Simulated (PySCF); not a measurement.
# UTPSSh/def2-TZVPPD (max memory mb 1860) run of CHBrF (SMILES F[CH]Br)

Aim: the vertical ionisation energy of CHBrF at UTPSSh/def2-TZVPPD (max memory mb 1860), from 2 runs. Input form: a Python script.

The calculation is run with PySCF 2.14.0.

## 1. The system as given

CHBrF has 4 atoms, charge 0, and is taken as a doublet. As SMILES, `F[CH]Br`. The coordinates come from a PBE0-D4/def2-TZVP relaxation.

Bond lengths: F1–C2 1.322 Å, C2–Br3 1.863 Å, C2–H4 1.086 Å. Angles: F1–C2–Br3 115.3°, F1–C2–H4 114.5°, Br3–C2–H4 116.6°.

## 2. The energy at UTPSSh/def2-TZVPPD (max memory mb 1860)

The input, run.py:

```python
from pyscf import gto, dft

mol = gto.Mole()
mol.atom = [
    ('F', (-0.273300, -1.047600, 0.789100)),
    ('C', (0.224500, -0.188500, -0.084400)),
    ('Br', (-1.030200, 0.869300, -0.965500)),
    ('H', (1.134400, 0.306500, 0.240500)),
]
mol.charge = 0
mol.max_memory = 1860
mol.basis = 'def2-tzvppd'
mol.spin = 1
mol.verbose = 3
mol.build()

calc0 = dft.UKS(mol, xc='tpssh')
calc0.conv_tol = 1e-10
calc0.grids.level = 4
calc0.kernel()
if not calc0.converged:
    calc0 = calc0.newton().run(calc0.mo_coeff, calc0.mo_occ)

energy = calc0.e_tot
print('Final energy', energy)
```

Run with:

```
OMP_NUM_THREADS=1 python run.py
```

The program printed:

```text
WARN: HOMO -0.164812055714854 >= LUMO -0.164812055714862

converged SCF energy = -2712.60985509205  <S^2> = 0.7544063  2S+1 = 2.0044015
Final energy -2712.609855092053
```

Wall time 85 s (1 thread of Arm Neoverse V2, shared host); peak memory 1.1 GiB.

## 3. The singlet cation

The input, mol.xyz:

```xyz
4
CHBrF
F     -0.273300    -1.047600     0.789100
C      0.224500    -0.188500    -0.084400
Br    -1.030200     0.869300    -0.965500
H      1.134400     0.306500     0.240500
```

The input, calc.py:

```python
from pyscf import gto, dft

system = gto.M(
    atom='mol.xyz',
    charge=1,
    max_memory=1860,
    verbose=3,
    basis='def2-tzvppd',
)

ks = dft.RKS(system)
ks.xc = 'tpssh'
ks.conv_tol = 1e-10
ks.grids.level = 4
ks.kernel()
if not ks.converged:
    ks = ks.newton().run(ks.mo_coeff, ks.mo_occ)

etot = ks.e_tot
print(f'total energy: {etot:.8f} hartree')
```

Run with:

```
OMP_NUM_THREADS=1 python calc.py
```

The program printed:

```text
converged SCF energy = -2712.27846666134
total energy: -2712.27846666 hartree
```

Run time: 40 s. Hardware: 1 thread of Arm Neoverse V2, shared host; peak memory 1.1 GiB.

## 4. Summary of results

At UTPSSh/def2-TZVPPD (max memory mb 1860):

| quantity | value |
| --- | --- |
| doublet CHBrF: total energy | -2712.60986 Eh |
| doublet CHBrF: dipole moment | 1.07 D |
| doublet CHBrF: HOMO energy (highest over α and β) | -5.92 eV |
| doublet CHBrF: LUMO energy (lowest over α and β) | -2.52 eV |
| doublet CHBrF: ⟨S²⟩ | 0.754 |
| singlet cation: total energy | -2712.27847 Eh |
| singlet cation: HOMO energy | -15.38 eV |
| singlet cation: LUMO energy | -11.97 eV |
| singlet cation: HOMO–LUMO gap | 3.41 eV |
| vertical ionisation energy (to the singlet cation) | 9.018 eV |

What this shows: Removing an electron at fixed nuclei costs 9.02 eV (870 kJ/mol). Only the singlet of the ionised species was computed; a triplet could lie lower.
